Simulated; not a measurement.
## GeH4OS, SMILES [OH][GeH2][SH]: a rigid scan of one bond length, step by step

Program: the program's Python interface.

Run as a notebook:

In [1]:
```python
import dft as az
import numpy as np
```

In [2]:
```python
BASIS = "def2-SVP"
XC = "hf"
```

In [3]:
```python
geometry_ang = [
    ("O", (-1.6197, -0.7545, -0.0212)),
    ("Ge", (-0.1023, 0.1444, -0.0769)),
    ("S", (1.4633, -1.1894, 0.683)),
    ("H", (-2.2446, -0.0428, -0.3927)),
    ("H", (0.2324, 0.5449, -1.5534)),
    ("H", (-0.1786, 1.4342, 0.8062)),
    ("H", (2.5106, -0.2049, 0.5094)),
]
mol = az.Crystal.molecule()
for symbol, xyz in geometry_ang:
    mol = mol.atom(symbol, xyz)
```

In [4]:
```python
symbols = [site.symbol for site in mol.cartesian_sites]
start = np.array([site.position_ang for site in mol.cartesian_sites])
axis = (start[2] - start[1]) / np.linalg.norm(start[2] - start[1])
moving = [2, 6]
lengths, energies = [1.93, 2.017, 2.105, 2.193, 2.28, 2.368, 2.456, 2.587], []
for length in lengths:
    xyz = start.copy()
    xyz[moving] += (length - np.linalg.norm(start[2] - start[1])) * axis
    point = az.Crystal.molecule()
    for symbol, place in zip(symbols, xyz):
        point = point.atom(symbol, place.tolist())
    setup = point.calculation().basis(gaussian=BASIS).functional(XC)
    data = setup.run(threads=1).report
    energies.append(data["free_energy_ev"])
    print(f"r = {length:6.3f} A  E = {energies[-1]:.5f} eV  <S^2> = {abs(data['mean_field']['state']['spin_squared']):.3f}")

fit = np.polynomial.Polynomial.fit(lengths, np.array(energies) - min(energies), 4).convert()
roots = [r.real for r in fit.deriv().roots() if abs(r.imag) < 1e-9 and fit.deriv(2)(r.real) > 0]
r_e = min(roots, key=lambda r: abs(r - lengths[int(np.argmin(energies))]))
print(f"minimum of the fit at {r_e:.4f} A, force constant {fit.deriv(2)(r_e):.2f} eV/A^2")
```
```text
r =  1.930 A  E = -69378.78534 eV  <S^2> = 0.000
r =  2.017 A  E = -69379.38386 eV  <S^2> = 0.000
r =  2.105 A  E = -69379.71265 eV  <S^2> = 0.000
r =  2.193 A  E = -69379.84277 eV  <S^2> = 0.000
r =  2.280 A  E = -69379.83302 eV  <S^2> = 0.000
r =  2.368 A  E = -69379.72499 eV  <S^2> = 0.000
r =  2.456 A  E = -69379.54886 eV  <S^2> = 0.000
r =  2.587 A  E = -69379.20729 eV  <S^2> = 0.000
minimum of the fit at 2.2265 A, force constant 15.80 eV/A^2
```

Reading the output:
- These settings explore the input space; basis and method may be short of convergence.
- The rest of the molecule is held rigid at a force-field or estimated start geometry, and the basis set is modest; single-reference methods fail as a bond breaks.
- Hartree-Fock leaves correlation out, so bond, atomisation and ionisation energies come out well too low.
- The orbitals are restricted, so S² is zero by construction.
- Run time: 6.1 s on 1 thread of Arm Neoverse V2, with other jobs on the host, peak memory 0.21 GiB.
